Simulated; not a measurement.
**CCSD/6-31G(d) (spherical functions) run of CH4BFSe (SMILES CB(F)[SeH])**

Aim: the vertical singlet–triplet gap of CH4BFSe at CCSD/6-31G* (spherical functions), from 2 runs. 

The results are computed with an electronic-structure code.

96 further runs of the same task are left out: 96 set aside as unsound or not needed. Runs told in other sessions of the task aren't counted.

## (1) The structure to begin with

CH4BFSe: 8 atoms, total charge 0, spin state singlet. SMILES: `CB(F)[SeH]`. The coordinates come from a PBE0-D4/def2-TZVP relaxation. This is one conformer, not always the lowest.

Bond lengths: C1–B2 1.557 Å, B2–F3 1.330 Å, B2–Se4 1.950 Å, C1–H5 1.096 Å, C1–H6 1.089 Å, C1–H7 1.095 Å, Se4–H8 1.466 Å. Angles: C1–B2–F3 119.3°, C1–B2–Se4 126.3°, F3–B2–Se4 114.5°, B2–C1–H5 109.2°, B2–C1–H6 114.6°, B2–C1–H7 109.4°, B2–Se4–H8 94.6°, H5–C1–H6 108.5°, H5–C1–H7 106.2°, H6–C1–H7 108.6°.

## (2) A single-point energy at CCSD/6-31G(d) (spherical functions)

File in.yaml:

```yaml
basis:
  gaussian: {orbitals: 6-31G_st_-spherical.json}
crystal:
  periodic: [false, false, false]
  atoms:
    - symbol: C
      position_ang: [0.031600, 0.924800, -0.033200]
    - symbol: B
      position_ang: [0.433300, -0.535500, -0.395600]
    - symbol: F
      position_ang: [1.392300, -0.742200, -1.294100]
    - symbol: Se
      position_ang: [-0.342700, -2.163400, 0.345700]
    - symbol: H
      position_ang: [-0.308800, 1.440600, -0.937900]
    - symbol: H
      position_ang: [-0.746600, 1.005800, 0.724100]
    - symbol: H
      position_ang: [0.915800, 1.469900, 0.314200]
    - symbol: H
      position_ang: [-1.283000, -1.457200, 1.221200]
correlation: {method: ccsd, frozen_orbitals: {B: 1, C: 1, F: 1, H: 0, Se: 9}}
accuracy: high
scf: {omitted_lower_state_checks: [cluster_reference, increment]}
```

The basis set 6-31G* is read from a file made from the Basis Set Exchange's data (not shown).

Run with:

```bash
$ dft run in.yaml --threads 1 --pin off --max-ram 2610MiB --events-out events.jsonl --progress --plain --runs-dir runs
```

Standard output, cut to the lines that bear on the results:

```text
Warning: RAYON_NUM_THREADS=1 ignored (pool sized by the plan → 1); use --threads N
Functional definition: HF
  name "HF"
[...]
1805 factors; integrals over basis functions are off by at most 1.3e-8 eV
[...]
mean field -69768.53261353 eV, -2563.9462827372 hartree, gradient 3.5e-8 eV, S^2 0.000000; 0 other end points of the search recorded, 0 dependent functions left out
12 core orbitals not correlated: weight in the atoms' cores, before any rotation towards them, 1.000 or more for the frozen orbitals, at most 0.000 for the correlated occupied ones
reference -69768.53261353 eV, -2563.9462827372 hartree; 17, 17 occupied and 53, 53 virtual orbitals, 1805 factors
second order -17.11527909 eV of doubles, -0.00000000 eV of singles
cycle   1  -17.27440681 eV  change   -1.6e-1 eV  update   9.6e-2
[...]
cycle  21  -17.78716295 eV  change   3.0e-10 eV  update   1.4e-9
Total energy: -69786.31977647 eV, -2564.5999489189 hartree
Checks for a lower state left out: cluster_reference, increment
```

It took 17 s on 1 thread of Arm Neoverse V2, shared host; peak memory 0.42 GiB.

## (3) The triplet, same level

File input.yaml:

```yaml
crystal:
  periodic: [false, false, false]
  atoms:
    - {symbol: C, position_ang: [0.031600, 0.924800, -0.033200]}
    - {symbol: B, position_ang: [0.433300, -0.535500, -0.395600]}
    - {symbol: F, position_ang: [1.392300, -0.742200, -1.294100]}
    - {symbol: Se, position_ang: [-0.342700, -2.163400, 0.345700]}
    - {symbol: H, position_ang: [-0.308800, 1.440600, -0.937900]}
    - {symbol: H, position_ang: [-0.746600, 1.005800, 0.724100]}
    - {symbol: H, position_ang: [0.915800, 1.469900, 0.314200]}
    - {symbol: H, position_ang: [-1.283000, -1.457200, 1.221200]}
basis:
  gaussian:
    orbitals: 6-31G_st_-spherical.json
magnetization:
  spin_polarized: true
  initial_magnetization: 2
correlation:
  method: ccsd
  frozen_orbitals: {B: 1, C: 1, F: 1, H: 0, Se: 9}
accuracy: high
scf:
  omitted_lower_state_checks: [cluster_reference, increment]
```

The basis set 6-31G* is read from a file made from the Basis Set Exchange's data (not shown).

Run with:

```bash
$ dft run input.yaml --threads 1 --pin off --max-ram 2610MiB --events-out events.jsonl --progress --plain --runs-dir runs
```

Standard output, cut to the lines that bear on the results:

```text
Warning: RAYON_NUM_THREADS=1 ignored (pool sized by the plan → 1); use --threads N
[... 2 set-up lines as earlier in the session ...]
[...]
1805 factors; integrals over basis functions are off by at most 1.3e-8 eV
[...]
mean field -69763.13573462 eV, -2563.7479510955 hartree, gradient 3.6e-8 eV, S^2 2.022049; 8 other end points of the search recorded, 0 dependent functions left out
12 core orbitals not correlated: weight in the atoms' cores, before any rotation towards them, 1.000 or more for the frozen orbitals, at most 0.000 for the correlated occupied ones
reference -69763.13573462 eV, -2563.7479510955 hartree; 18, 16 occupied and 52, 54 virtual orbitals, 1805 factors
second order -16.54652160 eV of doubles, -0.00000000 eV of singles
cycle   1  -16.83937539 eV  change   -2.9e-1 eV  update   9.2e-2
[...]
cycle  37  -17.37487915 eV  change   -1.1e-9 eV  update   3.8e-9
Total energy: -69780.51061377 eV, -2564.3864661270 hartree
Checks for a lower state left out: cluster_reference, increment
```

Run time: 99 s. Hardware: 1 thread of Arm Neoverse V2, shared host; peak memory 0.79 GiB.

## (4) Results

Level: CCSD/6-31G* (spherical functions), 12 core orbitals frozen.

```
                                             quantity           value
                                singlet: total energy  -2564.59995 Eh
singlet: correlation energy (12 core orbitals frozen)      -653.7 mEh
                               singlet: T1 diagnostic           0.012
                                triplet: total energy  -2564.38647 Eh
triplet: correlation energy (12 core orbitals frozen)      -638.5 mEh
           triplet: ⟨S²⟩ of the reference determinant           2.022
                               triplet: T1 diagnostic           0.012
     vertical energy of the triplet above the singlet        5.809 eV
```

At this shape the triplet lies 5.81 eV (134 kcal/mol) above the singlet.
